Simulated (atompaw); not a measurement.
# Sm: generating and testing a PAW (atompaw) potential

Do these settings give a usable potential? It is generated, then checked for scattering, ghosts and hardness.

Program: atompaw 4.2.0.5. Reference atom: PBE, scalar-relativistic, spherical and spin-unpolarised. All values are calculated.

**1. The atom and the settings**

Typed settings, in words:

- element: samarium (Sm, Z = 62)
- type: PAW
- frozen core: [Kr] 4d10
- valence charge: 16
- reference configuration: 4f6 5s2 5p6 5d0 6s2 6p0
- partial waves: 5s (bound); 6s (bound); 5p (bound); 6p (bound, empty); 5d (bound, empty); 5d channel at 3.35 Ry; 4f (bound); 4f channel at 1.05 Ry
- local potential: ultrasoft scheme with l = 4 at 0 Ry, radius 1.66 bohr
- core correction: smooth core density matched at 1.65 bohr
- augmentation charge: sinc compensation charge, radius 2.20 bohr; PAW radius 3.00 bohr; waves and projectors: bloechl

**2. The generation run**

Sm.input

```
Sm 62
GGA-PBE scalarrelativistic loggrid 2001 logderivrange -5 5 251
6 6 5 4 0 0
6 1 0
5 2 0
4 3 6
0 0 0
c
c
c
c
v
v
c
c
c
v
v
c
c
v
v
3
3.00 2.20 1.66 1.65
n
n
y
3.35
n
y
1.05
n
bloechl sinc
4 0 ultrasoft
PWSCFOUT
UPFDX 0.0125d0 UPFXMIN -7.d0 UPFZMESH 62.d0
END
```

Launch:

```sh
atompaw < Sm.input > Sm.log
```

The output, the file Sm (summary file):

```text
 Completed calculations for Sm (AE)

 Exchange-correlation type: GGA, Perdew-Burke-Ernzerhof

 Radial integration grid is logarithmic 
 r0 =   1.0892634E-04 h =   6.7534333E-03   n =      2001 rmax =   8.0000000E+01

 Scalar relativistic calculation

 AEatom converged in  37 iterations
   nz     =  62.00
   delta  =       3.629268470706E-16

 All Electron Orbital energies:         
  n  l      occupancy      energy
  1  0      2.0000000E+00 -3.4309351E+03
  2  0      2.0000000E+00 -5.6064492E+02
  3  0      2.0000000E+00 -1.2283510E+02
  4  0      2.0000000E+00 -2.4407939E+01
  5  0      2.0000000E+00 -3.1803140E+00
  6  0      2.0000000E+00 -2.6333891E-01
  2  1      6.0000000E+00 -5.0008363E+02
  3  1      6.0000000E+00 -1.0390628E+02
  4  1      6.0000000E+00 -1.8188759E+01
  5  1      6.0000000E+00 -1.7075059E+00
  6  1      0.0000000E+00 -8.8812685E-02
  3  2      1.0000000E+01 -7.8293926E+01
  4  2      1.0000000E+01 -9.4666409E+00
  5  2      0.0000000E+00 -1.2367959E-01
  4  3      6.0000000E+00 -1.8165950E-01

 Total energy
   Total                    :   -20854.42520813738884

 ---
 Completed calculations for Sm (SC)

 Exchange-correlation type: GGA, Perdew-Burke-Ernzerhof

 Radial integration grid is logarithmic 
 r0 =   1.0892634E-04 h =   6.7534333E-03   n =      2001 rmax =   8.0000000E+01

 Scalar relativistic calculation

 SCatom converged in   4 iterations
   nz     =  62.00
   delta  =       1.997415204078E-16

 Valence Electron Orbital energies:         
  n  l      occupancy      energy
   5  0      2.0000000E+00 -3.1803140E+00
   6  0      2.0000000E+00 -2.6333891E-01
   5  1      6.0000000E+00 -1.7075059E+00
   6  1      0.0000000E+00 -8.8812685E-02
   5  2      0.0000000E+00 -1.2367960E-01
   4  3      6.0000000E+00 -1.8165950E-01

 Total energy
   Total                    :   -20854.42520813148440
   Valence                  :     -603.82809669701385

 PAW parameters: 
       lmax =            3
         rc =    3.0036347465589861     
        irc =         1515
   rc_shape =    2.2015287215344426     
    rc_vloc =    1.6690347105660424     
    rc_core =    1.6578002386368089     
   Vloc: Non norm-conserving form with l= 4;e=   0.0000E+00
   Projector type: Bloechl + Gram-Schmidt ortho.
   Sinc^2 compensation charge shape zeroed at   2.2015E+00

 Number of basis functions     8
 No.   n  nodes  l      Energy         Cp coeff         Occ
  1    5    4    0   -0.3180314E+01 -0.9352183E+01  0.2000000E+01
  2    6    5    0   -0.2633389E+00 -0.1143497E+02  0.2000000E+01
  3    5    3    1   -0.1707506E+01 -0.5708421E+01  0.6000000E+01
  4    6    4    1   -0.8881268E-01 -0.7287548E+01  0.0000000E+00
  5    5    2    2   -0.1236796E+00 -0.3054041E+01  0.0000000E+00
  6  999    3    2    0.3350000E+01 -0.5646724E+01  0.0000000E+00
  7    4    0    3   -0.1816595E+00  0.6268423E+01  0.6000000E+01
  8  999    1    3    0.1050000E+01  0.1094464E+02  0.0000000E+00

 Eigenvalues of overlap operator (in the basis of projectors):
    1        1.30843015E-02
    2        1.41290974E-01
    3        3.16420365E-01
    4        1.84182605E+00
    5        2.98155396E+00
    6        5.22694192E+00
    7        8.37165220E+00
    8        3.42206152E+01

 Orbital leakage outside PAW augmentation regions
   orb  is_core?  %out_of_sphere
   1 0    T           0.00
   2 0    T           0.00
   3 0    T           0.00
   4 0    T           0.00
   5 0    F           0.52
   6 0    F          81.71
   2 1    T           0.00
   3 1    T           0.00
   4 1    T           0.00
   5 1    F           2.88
   6 1    F          95.21
   3 2    T           0.00
   4 2    T           0.00
   5 2    F          49.09
   4 3    F           1.79

 Summary of PAW energies
   Total valence energy     :   -603.82809420214073
   Smooth energy            :   -221.31849943943922
   One center               :   -382.50959476270151
   Smooth kinetic           :    116.63860960794385
   Vloc energy              :   -279.40205797046457
   Smooth exch-corr         :    -73.59011394358610
   One-center xc            :   -396.90295592204421

  Detected negative values for pseudo core + nhat
    which may cause trouble 
  Please try reducing rc_core and or adjusting compensation charge shape
```

Run time: 15 s. Hardware: 1 thread of Intel Xeon Platinum 8375C at 2.90GHz, shared host.

Partial waves on a coarse radial grid (AE all-electron, PS pseudo):

```csv
r (bohr),4f AE,4f PS
0.115,0.0886,0.0002
0.231,0.4150,0.0028
0.346,0.7351,0.0127
0.462,0.9301,0.0355
0.577,1.0006,0.0732
0.692,0.9908,0.1246
0.808,0.9379,0.1848
0.923,0.8671,0.2454
1.038,0.7914,0.2996
1.154,0.7168,0.3426
1.269,0.6475,0.3710
1.385,0.5834,0.3852
1.500,0.5258,0.3871
1.615,0.4738,0.3794
1.731,0.4269,0.3649
1.846,0.3853,0.3460
1.962,0.3479,0.3242
2.077,0.3149,0.3012
2.192,0.2855,0.2781
2.308,0.2591,0.2555
2.423,0.2358,0.2342
2.538,0.2151,0.2145
2.654,0.1964,0.1962
2.769,0.1798,0.1798
2.885,0.1648,0.1648
3.000,0.1515,0.1515
```

**3. Does it scatter like the atom?**

Taken from the files of the generation run. The phase is arctan(r·u′/u) with u = r·R, unwrapped, with energies in Ry. A pole is an energy at which the radial function vanishes at the test radius. The pseudo phase is shifted by a multiple of π to meet the all-electron one at the reference energy. Levels narrower than the energy grid can be missing from the poles. The last column is the largest difference on the grid between −1 and +1 Ry.

| channel | radius (bohr) | reference (Ry) | poles AE | poles PS | window around the reference with phases within 0.05 rad (Ry) | largest difference near zero (rad) |
| --- | --- | --- | --- | --- | --- | --- |
| s | 3.00 | -0.26 | -3.13, 2.48 | -3.13, 0.71, 3.36 | below 0.1 | 2.462 |
| p | 3.00 | -0.09 | -1.54, 3.73 | -1.54, 2.93 | below 1.0 | 0.053 |
| d | 3.00 | -0.12 | 0.67 | 0.67 | the whole range | 0.001 |
| f | 3.00 | -0.18 | -0.14, 3.33 | -0.14, 3.59 | below 4.0 | 0.002 |

Phases (rad) along the scan:

```csv
E (Ry),s AE,s PS,f AE,f PS
-5.00,1.402,1.401,1.430,1.431
-4.52,1.389,1.387,1.424,1.424
-4.04,1.368,1.366,1.417,1.417
-3.56,1.317,1.315,1.408,1.409
-3.08,-1.638,-1.639,1.398,1.398
-2.60,-1.767,-1.770,1.385,1.386
-2.12,-1.812,-1.816,1.370,1.371
-1.64,-1.863,-1.868,1.349,1.350
-1.16,-1.942,-1.946,1.320,1.321
-0.68,-2.092,-2.096,1.268,1.269
-0.20,-2.497,-2.497,-0.490,-0.489
0.28,-3.610,-3.728,-1.913,-1.912
0.76,-4.295,-4.873,-2.095,-2.094
1.24,-4.518,-7.416,-2.587,-2.586
1.72,-4.621,-7.651,-3.844,-3.825
2.20,-4.684,-7.744,-4.406,-4.387
2.68,-4.730,-7.800,-4.591,-4.570
3.16,-4.770,-7.840,-4.686,-4.660
3.64,-4.811,-7.872,-4.754,-4.717
4.12,-4.858,-7.902,-4.819,-4.762
4.60,-4.925,-7.934,-4.900,-4.803
```

**4. Plane-wave convergence, by spherical Bessel functions**

A separate test, outside the generator: the pseudo-atom's Hamiltonian at the reference potential is diagonalised in spherical Bessel functions j_l(qr) that vanish at 20 bohr, with q² up to the cutoff.

All-electron valence levels (Ry): 5s -3.1803, 6s -0.2633, 5p -1.7075, 6p -0.0888, 5d -0.1237, 4f -0.1817. The lowest levels of each channel (Ry) by cutoff; the last column sums, over occupied levels, occupation times the distance from the level at 400 Ry. A positive value at high cutoff is not a bound level.

```csv
cutoff (Ry),s #1,s #2,p #1,p #2,d #1,f #1,Σ f·Δε (mRy)
8,-1.4287,-0.2560,-0.5466,-0.0345,-0.0224,0.0887,12105.3
12,-2.4112,-0.2601,-1.0836,-0.0699,-0.0512,-0.0389,6145.1
15,-2.6991,-0.2612,-1.3754,-0.0797,-0.0692,-0.0973,3466.1
21,-3.0658,-0.2628,-1.5899,-0.0856,-0.1053,-0.1383,1195.8
30,-3.1610,-0.2633,-1.6923,-0.0884,-0.1199,-0.1700,199.8
35,-3.1742,-0.2633,-1.7029,-0.0886,-0.1225,-0.1769,68.5
45,-3.1794,-0.2633,-1.7069,-0.0887,-0.1236,-0.1809,10.2
50,-3.1800,-0.2633,-1.7072,-0.0887,-0.1236,-0.1813,4.3
55,-3.1802,-0.2633,-1.7073,-0.0887,-0.1237,-0.1815,2.0
60,-3.1803,-0.2633,-1.7074,-0.0887,-0.1237,-0.1816,0.9
80,-3.1803,-0.2633,-1.7075,-0.0887,-0.1237,-0.1817,0.1
400,-3.1803,-0.2633,-1.7075,-0.0887,-0.1237,-0.1817,0.0
```

The sum stays within 10 mRy from 50 Ry and within 1 mRy from 60 Ry. The sum leaves out empty levels, which can need more. Ghost test: no level below the all-electron spectrum of its channel (s, p, d, f tested).

**5. Outcome**

```
                                                quantity                                              value
               cutoffs for 10 and 1 mRy, occupied levels                                    50 Ry and 60 Ry
                                            bound ghosts                                         none found
largest phase difference near zero energy, channels read                                          2.462 rad
         lowest eigenvalue of the overlap (Bessel basis)                                          0.112 (s)
        share of valence orbitals outside the PAW sphere  5s 1 %, 6s 82 %, 5p 3 %, 6p 95 %, 5d 49 %, 4f 2 %
                                                UPF file                                        not written
```

What this shows: It counts as of middling hardness, with 50 Ry needed at the looser tolerance. The Bessel-basis test finds no level below the valence levels. Of the channels read, s scatters worst near zero energy, by up to 2.46 rad. The pseudo curves have a pole with no partner nearby in the atom's: s at 0.71 Ry. At positive energy that is a spurious or a displaced resonance. The pseudo core plus compensation charge is negative at some radii, so no UPF file was written. All of this concerns the isolated atom, not yet a solid.
